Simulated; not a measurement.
# GdO: projected density of states with r2SCAN+U

Crystal: GdO.

```xyz
2
Lattice="2.8018 0.0000 0.0000 0.0000 2.8018 0.0000 0.0000 0.0000 2.8018" Properties=species:S:1:pos:R:3 pbc="T T T"
Gd    0.0000    0.0000    0.0000
O     1.4009    1.4009    1.4009
```

The cell comes from a database or a generator and needn't be the stable form of this composition.

| Property | Result |
| --- | --- |
| Program | unnamed code |
| Task | projected density of states |
| Functional | r2SCAN |
| Potentials or basis | built-in PAW |
| Cutoff | 500 eV (not typed: the program's choice for these potentials) |
| k mesh | 9 × 9 × 9 |
| Occupations | fermi-dirac, width 0.05 eV |
| Spin | collinear spin, ferromagnetic start |
| Starting moments | [7.0, 0.0] μB |
| Hubbard terms | Gd f U = 2 eV |
| Hubbard projectors | ortho-atomic (the default) |
| Double counting | fll (the default) |

* Pressure: 51.6 GPa
* Band gap on the k mesh: none (metal or under the smearing width)
* Net moment: 7.58 μB per cell
* Absolute moment: 7.62 μB per cell
* Site moments: Gd +7.16; O -0.00 μB
* Density of states at the Fermi level: 0.43 states/eV per cell

Levels at points of the mesh, in eV from the Fermi level:
Spin up:
| k point | band 12 | band 13 | band 14 | band 15 | band 16 | band 17 | band 18 |
| --- | --- | --- | --- | --- | --- | --- | --- |
| (0.00, 0.00, 0.00) | -6.64 | -4.44 | -4.44 | -4.44 | -4.03 | -4.03 | 3.12 |
Spin down:
```
           k point  band 4  band 5  band 6  band 7  band 8  band 9  band 10  band 11  band 12  band 13
(0.00, 0.00, 0.00)  -20.65  -20.65   -4.93   -4.93   -4.93   -1.95    -1.95     2.13     2.13     2.13
```

States per cell in windows of 1 eV (zero at the Fermi level; states under -8 eV left out):
```csv
from (eV),up,down,Gd 4f down,Gd 4f up,Gd 5d down,Gd 5d up,O 2p down,O 2p up
-8.0,3.98,0.94,0.01,3.49,0.15,0.06,0.70,0.40
-7.0,3.49,0.95,0.02,2.85,0.09,0.12,0.78,0.48
-6.0,1.12,0.71,0.02,0.27,0.04,0.08,0.63,0.73
-5.0,0.06,0.00,0.00,0.01,0.00,0.00,0.00,0.05
-4.0,0.06,0.00,0.00,0.00,0.00,0.05,0.00,0.00
-3.0,0.17,0.00,0.00,0.00,0.00,0.15,0.00,0.01
-2.0,0.30,0.07,0.00,0.00,0.07,0.27,0.00,0.02
-1.0,0.22,0.19,0.02,0.00,0.16,0.19,0.00,0.01
0.0,0.19,0.35,0.08,0.00,0.25,0.16,0.01,0.01
1.0,0.31,3.06,2.62,0.00,0.33,0.24,0.03,0.02
2.0,0.48,4.01,3.79,0.00,0.13,0.35,0.05,0.04
3.0,0.71,0.59,0.20,0.00,0.29,0.57,0.03,0.07
4.0,0.47,0.53,0.07,0.00,0.36,0.32,0.04,0.06
5.0,0.09,0.83,0.04,0.00,0.62,0.06,0.09,0.02
6.0,0.00,0.36,0.01,0.00,0.23,0.00,0.06,0.00
7.0,0.00,0.02,0.00,0.00,0.01,0.00,0.00,0.00
```

Eigenvalues of the final occupation matrices:
```csv
site,spin,trace,eigenvalues
site 1,1,6.98,1.00 1.00 1.00 1.00 1.00 1.00 1.00
site 1,2,0.06,0.01 0.01 0.01 0.01 0.01 0.01 0.02
```

Run time: 7.8 s on 2 threads of Arm Neoverse V2 (shared host), peak memory 0.42 GiB.

Caveat: the magnetic or orbital state may not be the lowest; the pressure on the cell as given is tens of GPa; spin-orbit coupling is left out, which moves the levels of the heavy elements; a cell with one magnetic atom can't hold antiferromagnetic order, which such compounds often take; the PAW data sets come from PBE, with cores solved anew for the run's functional, which leaves a small shift of forces and pressure; the density of states is complete only up to the lowest level of the last band computed. The state reached can hang on the start; a lower one may exist.
